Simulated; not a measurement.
Predict the output of the script below (unnamed code through its Python package).

The script, `c2h7osi_spin.py`:
```python
# -*- coding: utf-8 -*-
"""Gap between spin states of C2H7OSi at one geometry."""

import logging
import sys

import dft as az

logging.basicConfig(stream=sys.stdout, format="%(name)s: %(message)s")
log = logging.getLogger("run")
log.setLevel(logging.INFO)

BASIS_SET = "def2-TZVP"
FUNCTIONAL = "HF"


def main():
    geometry_ang = [
        ("C", (-1.5356, 1.4538, -0.7099)),
        ("Si", (-0.6501, 0.3091, 0.2568)),
        ("O", (0.6717, -0.2264, -0.56)),
        ("C", (1.6159, -1.1588, 0.1008)),
        ("H", (-1.2268, 1.7582, -1.7242)),
        ("H", (-2.4878, 1.9464, -0.319)),
        ("H", (-0.1958, 0.9408, 1.5342)),
        ("H", (-1.4625, -0.8348, 0.5779)),
        ("H", (1.968, -0.739, 1.0697)),
        ("H", (1.0062, -2.0992, 0.3409)),
        ("H", (2.3623, -1.4072, -0.5465)),
    ]
    c2h7osi = az.Crystal.molecule()
    for symbol, xyz in geometry_ang:
        c2h7osi = c2h7osi.atom(symbol, xyz)

    job = (
        c2h7osi.calculation()
        .basis(gaussian=BASIS_SET)
        .functional(FUNCTIONAL)
    )
    found = {}
    for unpaired in [1, 3]:
        summary = job.spin("collinear", total=unpaired).run().report
        s = unpaired / 2
        found[unpaired] = summary["free_energy_ev"]
        log.info(f"2S+1 = {unpaired + 1}: E = {found[unpaired]:.5f} eV, <S^2> = {abs(summary['mean_field']['state']['spin_squared']):.3f} (pure state {s * (s + 1):.2f})")
    lowest = min(found, key=found.get)
    for unpaired, e in found.items():
        log.info(f"multiplicity {unpaired + 1}: {(e - found[lowest]):.3f} eV above the lowest")


if __name__ == "__main__":
    main()
```

```console
$ python c2h7osi_spin.py
run: 2S+1 = 2: E = -12072.52754 eV, <S^2> = 0.761 (pure state 0.75)
run: 2S+1 = 4: E = -12065.36607 eV, <S^2> = 3.770 (pure state 3.75)
run: multiplicity 2: 0.000 eV above the lowest
run: multiplicity 4: 7.161 eV above the lowest
```

In order: multiplicity 2 (+0.00 eV) and multiplicity 4 (+7.16 eV), all at the one geometry.

Total energies depend on the basis set; only differences at equal settings carry meaning. The geometry is a force-field or estimated start, not a minimum of this method, and the basis set is short of its limit. All parts are taken at fixed geometry, without zero-point energy. Hartree-Fock leaves correlation out, so it favours high-spin states too much. Hardware and time: 45 s on 1 thread of Arm Neoverse V1, on a shared host, peak memory 0.61 GiB.
